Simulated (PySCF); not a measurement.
# C3H3O2Tb (Tb(mal)2+): the cost of one run

Computed with PySCF 2.14.0. Level: PBE0, Tb lcecp-1-SVP with ECP54, O def2-SVP, C def2-SVP, H def2-SVP; scalar-relativistic core potentials, no spin–orbit coupling.

1 further run of the same task is left out (for a known fault of the program).

## (1) The system as given

9 atoms, charge 2, spin multiplicity 1.

Bond lengths: Tb1–O2 2.460 Å, Tb1–O3 2.460 Å, O2–C4 1.270 Å, O3–C5 1.270 Å, C4–C6 1.405 Å, C4–H7 1.107 Å, C5–C6 1.405 Å, C5–H8 1.107 Å, C6–H9 1.080 Å. Angles: O2–Tb1–O3 69.4°, Tb1–O2–C4 138.1°, Tb1–O3–C5 138.1°, O2–C4–C6 125.3°, O2–C4–H7 115.6°, C6–C4–H7 119.1°, O3–C5–C6 125.3°, O3–C5–H8 115.6°, C6–C5–H8 119.1°, C4–C6–C5 124.0°, C4–C6–H9 118.0°, C5–C6–H9 118.0°.

Geometry (Å):

```xyz
9

Tb    0.0000    0.0000    0.0000
O     1.4000    0.0000    2.0228
O    -1.4000    0.0000    2.0228
C     1.2400    0.0000    3.2828
C    -1.2400    0.0000    3.2828
C     0.0000    0.0000    3.9428
H     2.1700    0.0000    3.8828
H    -2.1700    0.0000    3.8828
H     0.0000    0.0000    5.0228
```

Formal oxidation states: Tb +3. Ligands: mal is a β-dialdehyde anion (malondialdehyde). Each metal's 8 4f electrons lie in its core potential, so multiplicities, spins and levels count the valence alone.

## (2) SCF at the start, singlet

The input, run.py (the lines that set the calculation):

```python
mol = gto.M(atom='''
Tb     0.00000     0.00000     0.00000
O      1.40000     0.00000     2.02280
O     -1.40000     0.00000     2.02280
C      1.24000     0.00000     3.28280
C     -1.24000     0.00000     3.28280
C      0.00000     0.00000     3.94280
H      2.17000     0.00000     3.88280
H     -2.17000     0.00000     3.88280
H      0.00000     0.00000     5.02280''',
    basis={'Tb': 'lcecp-1-SVP', 'O': 'def2-SVP', 'C': 'def2-SVP', 'H': 'def2-SVP'},
    ecp={'Tb': 'lcecp-1-SVP'},
    charge=2, spin=0)
mf = dft.RKS(mol, xc='PBE0')
mf.grids.atom_grid = (50, 194)  # f atoms: unpruned, at least (60, 302)
mf = mf.density_fit()  # fitting sets: Tb AutoAux, O def2-universal-JKFIT, C def2-universal-JKFIT, H def2-universal-JKFIT
mf.conv_tol = 1e-08; mf.max_cycle = 55
mf.kernel(dm0)  # dm0: free metal ions and neutral atoms
```

Started as:

```
$ OMP_NUM_THREADS=2 python run.py
```

**Question.** How long does this run take on 2 threads of Arm Neoverse V1, shared host, and how much memory does it need?

About 4.2 s, with a peak of 0.68 GiB.
